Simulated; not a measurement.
## BrIn: vertical and adiabatic energies of changing the electron count

Run with an electronic-structure code through its Python package.

`run_adiabatic.py`
```python
from dataclasses import dataclass

import dft as az
import numpy as np


@dataclass
class Options:
    basis_set: str = "def2-SVP"
    functional: str = "r2scan"
    net_charge: int = 1


settings = Options()

GEOMETRY = """
In    0.00000    0.00000    0.00000
Br    0.00000    0.00000    2.50500
"""


def main() -> None:
    system = az.Crystal.molecule()
    for line in GEOMETRY.strip().splitlines():
        symbol, *xyz = line.split()
        system = system.atom(symbol, [float(v) for v in xyz])

    model = system.calculation()
    model = model.basis(gaussian=settings.basis_set).functional(settings.functional)
    symbols = [site.symbol for site in system.cartesian_sites]
    start = np.array([site.position_ang for site in system.cartesian_sites], dtype=float)
    data = model.relax(force_tolerance=0.01).run(threads=1, pin="off").report
    end = np.array(data["positions_ang"])

    minimum = az.Crystal.molecule()
    for symbol, place in zip(symbols, end):
        minimum = minimum.atom(symbol, place.tolist())
    ion = (
        minimum.calculation()
        .basis(gaussian=settings.basis_set)
        .functional(settings.functional)
        .charge(settings.net_charge)
        .spin("collinear", total=1)
    )
    vertical = ion.run(threads=1, pin="off").report
    settled = ion.relax(force_tolerance=0.01, max_steps=80).run(threads=1, pin="off").report
    print(f"vertical ionisation energy   {vertical['free_energy_ev'] - data['free_energy_ev']:.3f} eV")
    print(f"adiabatic, no zero point     {settled['free_energy_ev'] - data['free_energy_ev']:.3f} eV")
    print(f"relaxation energy of the ion {vertical['free_energy_ev'] - settled['free_energy_ev']:.3f} eV")
    ionised = np.array(settled["positions_ang"])
    print("final positions (A) and the move of each atom")
    for symbol, xyz, old in zip(symbols, ionised, end):
        print(f"{symbol:2s} {xyz[0]:10.5f} {xyz[1]:10.5f} {xyz[2]:10.5f}   {np.linalg.norm(xyz - old):7.4f}")


if __name__ == "__main__":
    main()
```

```console
$ python run_adiabatic.py
vertical ionisation energy   9.283 eV
adiabatic, no zero point     9.247 eV
relaxation energy of the ion 0.036 eV
final positions (A) and the move of each atom
In   -0.00000   -0.00000    0.01268    0.0505
Br    0.00000    0.00000    2.49232    0.0505
```

Reading the output:
- The energies are electronic: no zero-point or thermal terms, and the basis set is short of its limit. The product may relax into another structure. Each relaxation finds its nearest minimum, which needn't be the lowest.
- def2 sets replace the cores of elements past krypton by effective core potentials.
- The spin state was assumed, and another may lie lower.
- It ran for 37 s on 1 thread of AMD EPYC 7B13 (Zen 3), with other jobs on the host, peak memory 0.25 GiB.
